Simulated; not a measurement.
# BeS4: one candidate of a structure search

Aim: relax a trial structure of BeS4 and see where it ends.

Program: an electronic-structure code. Level of theory: DFT PBE, scalar-relativistic, plane waves, PAW. These are calculated values, not measurements.

## 1. Starting point

It takes space group I-43m (No. 217, cubic). The conventional cell has a = 6.396 Å, b = 6.396 Å, c = 6.396 Å, α = 90.00°, β = 90.00°, γ = 90.00°. Be (site symmetry -43m) is surrounded by 4 S at 1.91 Å. Around S (site symmetry 3m) lie 1 Be at 1.91 Å.

Structure file:

```cif
data_structure
_symmetry_space_group_name_H-M 'I-43m'
_symmetry_Int_Tables_number 217
_cell_length_a 6.3961
_cell_length_b 6.3961
_cell_length_c 6.3961
_cell_angle_alpha 90.000
_cell_angle_beta 90.000
_cell_angle_gamma 90.000
_cell_volume 261.67
loop_
_atom_site_label
_atom_site_type_symbol
_atom_site_symmetry_multiplicity
_atom_site_Wyckoff_symbol
_atom_site_fract_x
_atom_site_fract_y
_atom_site_fract_z
_atom_site_occupancy
Be1 Be 2 a 0.00000 0.00000 0.00000 1
S1 S 8 c 0.17200 0.17200 0.17200 1
```

Recipe of the guess: species swapped into a database cell of SiF4 (I-43m, No. 217), with Be on the Si sites and S on the F sites. The dimensions are guesses.

## 2. A first look at the guess

input.yaml

```yaml
crystal:
  lattice:
    - [-3.19806417, 3.19806417, 3.19806417]
    - [3.19806417, -3.19806417, 3.19806417]
    - [3.19806417, 3.19806417, -3.19806417]
  atoms:
    - { symbol: Be, position: [0.0, 0.0, 0.0] }
    - { symbol: S, position: [0.34400001, 0.34400001, 0.34400001] }
    - { symbol: S, position: [0.65599999, 0.0, 0.0] }
    - { symbol: S, position: [0.0, 0.0, 0.65599999] }
    - { symbol: S, position: [0.0, 0.65599999, 0.0] }
basis:
  ecutwfc: 420
kpoints:
  mp_grid: { grid: [4, 4, 4] }
hamiltonian:
  xc: pbe
scf:
  occupations: { method: gaussian, width: 0.1 }
  lower_state_search: "off"
output:
  forces: true
  stress: true
  eigenvalues: true
```

The run is started by

```bash
$ dft run input.yaml --threads 1 --pin off --max-ram 2560MiB --backend cpu --events-out ev --progress --plain --runs-dir out
```

Log:

```text
Warning: RAYON_NUM_THREADS=1 ignored (pool sized by the plan → 1); use --threads N
Engine: dft, x86_64-unknown-linux-gnu
Pseudopotentials: kind: paw
Pseudopotential: Be, paw, valence charge 2, recommended cutoff 420 eV (normal), Be.paw
Pseudopotential: S, paw, valence charge 6, recommended cutoff 420 eV (normal), S.paw
Functional definition: PBE
  parameter kappa = 0.804
  parameter beta = 0.06672455060314922
  exchange = pbe_x(kappa = kappa, mu = beta*pi^2/3)
  correlation = pbe_c(beta = beta)
Crystal: 5 atoms, lattice volume = 130.834 Å³
Basis set: ecut = 420 eV, 2587 PW (Γ), exchange–correlation on 80×80×80 points (8 copies of the dense FFT grid, shifted against one another)
Bands: 18, of which v1, the nominal top of the filled ones, is band 13 counted from 1 (12 counted from 0)
Symmetry: 24 space group operations
Space group: I-43m (ITA 217), of the structure as read, at distance tolerance 5.1e-5 Å
k-points: 8 of 64 (time reversal used)
Non-local potential: Be, projectors of the file, l = 0: 2, l = 1: 2, l = 2: 1
Non-local potential: S, projectors of the file, l = 0: 2, l = 1: 2, l = 2: 2
PAW form: soft (Blöchl's): semilocal exchange-correlation on the pseudo side does not see the compensation charge
PAW one-centre angular grid: Be, 110 points (default); XC on 64 Gauss nodes
PAW one-centre angular grid: S, 110 points (default); XC on 64 Gauss nodes
Initial density: superposition of atomic densities (neutral atoms: chi_scale 0, normalization atom), corrected by the library's trained network
Initial wavefunctions: pseudopotential atomic-orbital guess
Functional: x = pbe(κ = 0.804, μ = 0.2195149727645171), c = pbe(β = 0.06672455060314922)
SCF iter   1: F=—  HF=-3695.999226 eV  |F-HF|=—  |Δ(HF+E_count)|=         —  Δρ=4.34e-3  dr2=2.07e-2  ethr=1.77e-3  ⟨swp⟩=7.6  Hψ=879  notcnv=0
preconditioner: auto → LDOS  [metal: Δε(μ)=0.037 eV  Ē_g=7.965 eV  σ=0.100 eV  W_gap=0.21  n_scr=18 (ndim 8)  ℏωp=16.6 eV  f_vac=0.038  D(μ)=9.57/eV (n_scr^D=86)  β→1.0]
SCF iter   2: F=—  HF=-3695.997816 eV  |F-HF|=—  |Δ(HF+E_count)|=   1.41e-3  Δρ=1.80e-3  dr2=2.60e-3  ethr=7.97e-5  ⟨swp⟩=2.2  Hψ=330  notcnv=0  defer=1
SCF iter   3: F=—  HF=-3695.997806 eV  |F-HF|=—  |Δ(HF+E_count)|=   9.62e-6  Δρ=4.40e-4  dr2=1.44e-4  ethr=1.00e-5  ⟨swp⟩=2.1  Hψ=240  notcnv=0  defer=1
SCF iter   4: F=—  HF=-3695.997907 eV  |F-HF|=—  |Δ(HF+E_count)|=   1.01e-4  Δρ=1.27e-4  dr2=4.06e-5  ethr=5.53e-7  ⟨swp⟩=2.1  Hψ=246  notcnv=0  defer=1
SCF iter   5: F=—  HF=-3695.997960 eV  |F-HF|=—  |Δ(HF+E_count)|=   5.27e-5  Δρ=2.92e-5  dr2=2.93e-6  ethr=1.56e-7  ⟨swp⟩=2.5  Hψ=219  notcnv=0  defer=1
SCF iter   6: F=-3695.997959 eV  HF=-3695.997959 eV  |F-HF|=4.44e-8  |Δ(HF+E_count)|=   5.87e-7  Δρ=4.64e-6  dr2=2.65e-8  ethr=3.85e-10  ⟨swp⟩=5.4  Hψ=804  notcnv=0
SCF 1 converged in 6 iterations: F = -3695.997959 eV  dr2 = 2.65e-8
SCF converged after 6 iterations
Free energy (F): -3695.997959 eV
Harris-Foulkes:  -3695.997959 eV  (|F-HF|=4.44e-8)
Internal energy: -3695.951185 eV  (E = F + TS)
E sigma→0 (E₀):  -3695.974572 eV
Entropy (-TS):   -0.046774 eV (-9.355 meV/atom)
Fermi energy:    1.177474 eV
--- Per-component energies (eV) ---
  E_band       = -94.962028
  E_kinetic    = 433.866261
  E_local      = -691.726039  (includes V_loc(G=0)·N_el)
  E_nonlocal   = 121.560567
  E_hartree    = 209.707143
  E_xc         = -398.267891
  E_vxc        = -356.916928  (∫ρ·V_xc dr)
  E_paw        = -2460.463203  (= ΣΔE_a)
  E_vpaw       = -21.162278  (= ΣTr[D̂ρ^β])
  E_aug_tail   = 0.000006  (compensation charges beyond the density's cutoff)
  E_ewald      = -910.628029
  E_smearing   = -0.046774  (= −TS)
  E_closure    = -0.000000  (closes the sum)
  Σ components = -3695.997959   (vs F -3695.997959, Δ=0.00e0)
--- Forces (eV/Å), atoms counted from 1 ---
  atom   1  Be     0.00000000    -0.00000000     0.00000000
  atom   2  S      0.92021853     0.92021853     0.92021853
  atom   3  S      0.92021853    -0.92021853    -0.92021853
  atom   4  S     -0.92021853    -0.92021853     0.92021853
  atom   5  S     -0.92021853     0.92021853    -0.92021853
  max |Σ_I F_I| component: 5.55e-16 eV/Å
--- Stress (GPa, compression-positive) ---
       -0.303673      -0.000000      -0.000000
        0.000000      -0.303673       0.000000
       -0.000000       0.000000      -0.303673
  P = ⅓ Tr σ = -0.3037 GPa (-3.037 kbar)
--- Band table (eV; the first three rows and the last of 8) ---
  k-point 0: bands = ["-11.7507", "-9.8672", "-9.8672", "-9.8672", "-2.3692", "-2.2158", "-2.2158", "-2.2158", "0.2486", "0.2486", "0.2486", "0.6532", "0.6532", "1.7962", "1.7962", "1.7962", "8.0571", "9.0886"]
  k-point 1: bands = ["-11.5813", "-10.0632", "-9.9698", "-9.8743", "-2.6898", "-2.3078", "-1.9458", "-1.3036", "-0.1770", "0.0161", "0.6853", "0.7080", "0.8604", "1.3531", "1.5893", "1.8304", "8.2187", "8.8668"]
  k-point 2: bands = ["-11.3411", "-10.3455", "-10.0570", "-9.8814", "-2.7357", "-2.3813", "-1.3269", "-0.5865", "-0.2998", "-0.1555", "-0.0921", "0.5815", "1.1581", "1.3037", "1.6857", "1.7342", "7.9030", "8.4708"]
  k-point 7: bands = ["-10.9169", "-10.2925", "-10.2925", "-10.2925", "-2.5791", "-1.4010", "-1.4010", "-0.6548", "-0.6548", "-0.6548", "0.0944", "0.0944", "0.0944", "2.1394", "2.1394", "2.1394", "8.7262", "9.1997"]
```

Run time: 2 s. Hardware: 1 thread of Intel Xeon Platinum 8488C (Sapphire Rapids), shared host; peak memory 0.37 GiB.

The probe gives pressure -0.3 GPa, largest force 1.59 eV/Å, gap on this mesh 0.05 eV. A guess like this is first relaxed loosely on the coarse mesh.

(Continued in part 2 of 3.)
